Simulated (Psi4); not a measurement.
# GaNH4 (SMILES [NH2][GaH2]): levels of theory compared

Wanted: a comparison of 3 runs (HF/pcSseg-1, PBE0/def2-SVP) of GaNH4. 

The calculation is run with Psi4 1.11.

## Step 1: The molecule

GaNH4: 6 atoms, total charge 0, spin state singlet. As SMILES, `[NH2][GaH2]`. The shape comes from GFN2-xTB, which is rough for such elements, and wasn't checked as a minimum. This is one conformer, not always the lowest.

Bond lengths: N1–Ga2 1.802 Å, N1–H3 1.013 Å, N1–H4 1.014 Å, Ga2–H5 1.547 Å, Ga2–H6 1.547 Å. Angles: N1–Ga2–H5 119.1°, N1–Ga2–H6 119.1°, Ga2–N1–H3 125.9°, Ga2–N1–H4 125.7°, H5–Ga2–H6 121.8°, H3–N1–H4 108.5°.

## Step 2: The charge distribution at HF/pcSseg-1 (Cholesky decomposition, C-PCM benzene) (run 1)

gah4n.py reads:

```python
import psi4

psi4.set_memory('1600 MB')
psi4.set_num_threads(1)
psi4.set_output_file('run.log', False)

molecule = psi4.geometry("""
0 1
N     -0.010890    -0.953070     0.044760
Ga     0.008780     0.846340    -0.041070
H      0.261590    -1.585910    -0.698360
H     -0.294460    -1.503880     0.847580
H      0.468650     1.533200    -1.349240
H     -0.433670     1.663320     1.196330
symmetry c1
no_reorient
no_com
""")

psi4.set_options({
    'scf_type': 'cd',
    'pcm': True,
})
psi4.pcm_helper("""
  Units = Angstrom
  Medium {
    SolverType = CPCM
    Solvent = Benzene
  }
  Cavity {
    Type = GePol
    RadiiSet = UFF
    Scaling = False
    Area = 0.5
    Mode = Implicit
  }
""")

energy_value, wavefunction = psi4.energy("hf/pcSseg-1", return_wfn=True)
psi4.oeprop(wavefunction, "QUADRUPOLE", "LOWDIN_CHARGES", "MULLIKEN_CHARGES", "DIPOLE", title="HF")
print(f'hf/pcSseg-1 energy: {energy_value:.10f} Eh')
```

Run with:

```
python gah4n.py
```

run.log:

```text
[...]
  Running in c1 symmetry.
[...]
  Nuclear repulsion =  108.900074512436206
[...]
  Multiplicity = 1
[...]
  Nalpha       = 21
  Nbeta        = 21
[...]
    Number of basis functions: 78
[...]
   @RHF iter   1: -1978.25644720792229   -2.90226e+00   3.51719e-02 DIIS/ADIIS
[...]
   @RHF iter   9: -1979.79512234690128   -7.76276e-08   6.41317e-07 DIIS
[...]
  @RHF Final Energy: -1979.79512234690128
   => Energetics <=
    Nuclear Repulsion Energy =            108.9000745124362055
    One-Electron Energy =               -2979.6290542145393374
    Two-Electron Energy =                 890.9378787932895420
    PCM Polarization Energy =              -0.0040214380877555
    Total Energy =                      -1979.7951223469010529
[...]
 Multipole Moments:
 ------------------------------------------------------------------------------------
     Multipole            Electronic (a.u.)      Nuclear  (a.u.)        Total (a.u.)
 ------------------------------------------------------------------------------------
 L = 1.  Multiply by 2.5417464519 to convert [e a0] to [Debye]
 Dipole X            :         -0.3785752            0.3742792           -0.0042960
 Dipole Y            :        -37.6316995           37.1742766           -0.4574229
 Dipole Z            :          1.8435300           -1.8208267            0.0227033
 Magnitude           :                                                    0.4580061
 L = 2.  Multiply by 1.3450342976 to convert [e a0^2] to [Debye ang]
 Quadrupole XX       :        -19.7757496            2.0214312          -17.7543184
 Quadrupole XY       :         -1.1557678            1.1719729            0.0162052
[...]
  Mulliken Charges: (a.u.)
   Center  Symbol    Alpha    Beta     Spin     Total
       1     N     3.93070  3.93070  0.00000 -0.86139
       2    GA    15.06895 15.06895  0.00000  0.86210
       3     H     0.39601  0.39601  0.00000  0.20797
       4     H     0.39585  0.39585  0.00000  0.20829
       5     H     0.60424  0.60424  0.00000 -0.20848
       6     H     0.60425  0.60425  0.00000 -0.20850
   Total alpha = 21.00000, Total beta = 21.00000, Total charge = -0.00000
  Lowdin Charges: (a.u.)
   Center  Symbol    Alpha    Beta     Spin     Total
[...]
```

The script printed:

```text
hf/pcSseg-1 energy: -1979.7951223469 Eh
```

Wall time 5.1 s (1 thread of AMD EPYC 7B13 (Zen 3), shared host); peak memory 0.25 GiB.

Atomic charges (e):

```csv
atom,Löwdin,Mulliken
N1,-0.408,-0.861
Ga2,+0.334,+0.862
H3,+0.158,+0.208
H4,+0.158,+0.208
H5,-0.121,-0.208
H6,-0.121,-0.208
```

## Step 3: Energy and one-electron properties at HF/pcSseg-1 (density fitting, C-PCM benzene) (run 2)

job.inp reads:

```
memory 1600 mb

molecule geom {
  0 1
  N     -0.010890    -0.953070     0.044760
  Ga     0.008780     0.846340    -0.041070
  H      0.261590    -1.585910    -0.698360
  H     -0.294460    -1.503880     0.847580
  H      0.468650     1.533200    -1.349240
  H     -0.433670     1.663320     1.196330
  symmetry c1
  no_reorient
  no_com
}

set {
  scf_type mem_df
  pcm      true
}

pcm = {
  Units = Angstrom
  Medium {
    SolverType = CPCM
    Solvent = Benzene
  }
  Cavity {
    Type = GePol
    RadiiSet = UFF
    Scaling = False
    Area = 0.5
    Mode = Implicit
  }
}

result, w = energy("scf/pcSseg-1", return_wfn=True)
oeprop(w, "QUADRUPOLE", "LOWDIN_CHARGES", "MULLIKEN_CHARGES", "DIPOLE")
```

Run with:

```
psi4 job.inp job.out -n 1
```

job.out:

```text
[...]
  Running in c1 symmetry.
[...]
  Nuclear repulsion =  108.900074512436206
[...]
  Multiplicity = 1
[...]
  Nalpha       = 21
  Nbeta        = 21
[...]
    Number of basis functions: 78
[...]
   @DF-RHF iter   1: -1978.25638563802204   -2.90185e+00   3.51717e-02 DIIS/ADIIS
[...]
   @DF-RHF iter   9: -1979.79516500052046   -7.76272e-08   6.41431e-07 DIIS
[...]
  @DF-RHF Final Energy: -1979.79516500052046
   => Energetics <=
    Nuclear Repulsion Energy =            108.9000745124362055
    One-Electron Energy =               -2979.6289349494909402
    Two-Electron Energy =                 890.9377162527691780
    PCM Polarization Energy =              -0.0040208162349455
    Total Energy =                      -1979.7951650005204556
[...]
 Multipole Moments:
 ------------------------------------------------------------------------------------
     Multipole            Electronic (a.u.)      Nuclear  (a.u.)        Total (a.u.)
 ------------------------------------------------------------------------------------
 L = 1.  Multiply by 2.5417464519 to convert [e a0] to [Debye]
 Dipole X            :         -0.3785683            0.3742792           -0.0042892
 Dipole Y            :        -37.6314068           37.1742766           -0.4571302
 Dipole Z            :          1.8435067           -1.8208267            0.0226800
 Magnitude           :                                                    0.4577126
 L = 2.  Multiply by 1.3450342976 to convert [e a0^2] to [Debye ang]
 Quadrupole XX       :        -19.7751422            2.0214312          -17.7537110
 Quadrupole XY       :         -1.1558656            1.1719729            0.0161073
[...]
  Mulliken Charges: (a.u.)
   Center  Symbol    Alpha    Beta     Spin     Total
       1     N     3.93095  3.93095  0.00000 -0.86190
       2    GA    15.06884 15.06884  0.00000  0.86232
       3     H     0.39598  0.39598  0.00000  0.20805
       4     H     0.39583  0.39583  0.00000  0.20834
       5     H     0.60420  0.60420  0.00000 -0.20840
       6     H     0.60420  0.60420  0.00000 -0.20841
   Total alpha = 21.00000, Total beta = 21.00000, Total charge =  0.00000
  Lowdin Charges: (a.u.)
   Center  Symbol    Alpha    Beta     Spin     Total
[...]
```

Run time: 4.2 s. Hardware: 1 thread of AMD EPYC 7B13 (Zen 3), shared host; peak memory 0.23 GiB.

Atomic charges (e):

```
atom  Löwdin  Mulliken
  N1  -0.408    -0.862
 Ga2  +0.334    +0.862
  H3  +0.158    +0.208
  H4  +0.158    +0.208
  H5  -0.121    -0.208
  H6  -0.121    -0.208
```

## Step 4: A single-point energy at PBE0/def2-SVP (run 3)

calc.py reads:

```python
import psi4

psi4.set_memory(1600000000)
psi4.set_num_threads(1)
psi4.core.set_output_file('run.log', False)

m = psi4.geometry("""
0 1
N
Ga 1 1.801563
H 1 1.01339 2 125.86379
H 1 1.014063 3 108.45349 2 -179.83083
H 2 1.547438 1 119.13432 3 0.33675
H 2 1.547377 5 121.77938 1 179.94573
symmetry c1
""")

psi4.set_options({
    'basis': 'def2-SVP',
    'puream': True,
    'e_convergence': 1e-09,
    'd_convergence': 1e-08,
    'scf_type': 'pk',
    'dft_radial_points': 99,
    'dft_spherical_points': 590,
})

e_tot, wfn = psi4.energy("pbe0", return_wfn=True)
psi4.oeprop(wfn, "LOWDIN_CHARGES", "MULLIKEN_CHARGES", "WIBERG_LOWDIN_INDICES", title="PBE0")
print(f'pbe0 energy: {e_tot:.10f} Eh')
```

Run with:

```
python calc.py
```

run.log:

```text
[...]
  Running in c1 symmetry.
[...]
  Nuclear repulsion =  108.900089645734795
[...]
  Multiplicity = 1
[...]
  Nalpha       = 21
  Nbeta        = 21
[...]
    Number of basis functions: 66
[...]
   @RKS iter   1: -1979.61600025791336   -1.75770e+00   3.80447e-02 ADIIS/DIIS
[...]
   @RKS iter  12: -1981.40135506520278   -1.81899e-12   1.25455e-09 DIIS
[...]
    Orbital Energies [Eh]
    ---------------------
    Doubly Occupied:
       1A   -372.851034     2A    -46.019508     3A    -40.746987
       4A    -40.743259     5A    -40.742910     6A    -14.371840
       7A     -5.544602     8A     -3.819282     9A     -3.809558
      10A     -3.809553    11A     -0.870032    12A     -0.842621
      13A     -0.840756    14A     -0.839657    15A     -0.837541
      16A     -0.807315    17A     -0.482064    18A     -0.475245
      19A     -0.356443    20A     -0.303634    21A     -0.269196
[...]
  @RKS Final Energy: -1981.40135506520278
   => Energetics <=
    Nuclear Repulsion Energy =            108.9000896457347949
    One-Electron Energy =               -2977.8387193628677778
    Two-Electron Energy =                 950.3189038881824899
    DFT Exchange-Correlation Energy =     -62.7816292362522788
    Empirical Dispersion Energy =           0.0000000000000000
    VV10 Nonlocal Energy =                  0.0000000000000000
    Total Energy =                      -1981.4013550652030062
[...]
 Multipole Moments:
 ------------------------------------------------------------------------------------
     Multipole            Electronic (a.u.)      Nuclear  (a.u.)        Total (a.u.)
 ------------------------------------------------------------------------------------
 L = 1.  Multiply by 2.5417464519 to convert [e a0] to [Debye]
 Dipole X            :         -0.0030061            0.0039663            0.0009602
 Dipole Y            :          0.0023236           -0.0028964           -0.0005728
 Dipole Z            :          3.4241315           -3.9899692           -0.5658377
 Magnitude           :                                                    0.5658388
[...]
  Mulliken Charges: (a.u.)
   Center  Symbol    Alpha    Beta     Spin     Total
       1     N     3.70154  3.70154  0.00000 -0.40308
       2    GA    15.32237 15.32237  0.00000  0.35526
       3     H     0.43313  0.43313  0.00000  0.13374
       4     H     0.43300  0.43300  0.00000  0.13400
       5     H     0.55498  0.55498  0.00000 -0.10995
       6     H     0.55498  0.55498  0.00000 -0.10996
   Total alpha = 21.00000, Total beta = 21.00000, Total charge = -0.00000
  Lowdin Charges: (a.u.)
   Center  Symbol    Alpha    Beta     Spin     Total
[...]
```

Standard output:

```text
pbe0 energy: -1981.4013550652 Eh
```

It took 10 s on 1 thread of AMD EPYC 7B13 (Zen 3), shared host; peak memory 0.81 GiB.

## Step 5: Overview of the runs

```
run                                                level  integrals  integral approximation        task   energy (Eh)  dipole moment (D)  HOMO energy (eV)  LUMO energy (eV)  wall time
  1  HF/pcSseg-1 (Cholesky decomposition, C-PCM benzene)         cd                Cholesky  properties  -1979.795122               1.16            -10.75              2.33      5.1 s
  2         HF/pcSseg-1 (density fitting, C-PCM benzene)     mem_df       program's default  properties  -1979.795165               1.16            -10.76              2.33      4.2 s
  3                                        PBE0/def2-SVP         pk                    none      energy  -1981.401355               1.44             -7.33             -0.54       10 s
```

## Step 6: Summary of results

| quantity | value |
| --- | --- |
| run 3: total energy | -1981.40136 Eh |
| run 3: dipole moment | 1.44 D |
| run 3: HOMO energy | -7.33 eV |
| run 3: LUMO energy | -0.54 eV |
| run 3: HOMO–LUMO gap | 6.79 eV |

The dipole moment runs from 1.16 D (HF/pcSseg-1) to 1.44 D (PBE0/def2-SVP). The two ends differ in method and basis and solvent. The HOMO–LUMO gap runs from 6.79 eV (PBE0/def2-SVP) to 13.09 eV (HF/pcSseg-1). All runs together took 20 s, the longest 10 s.
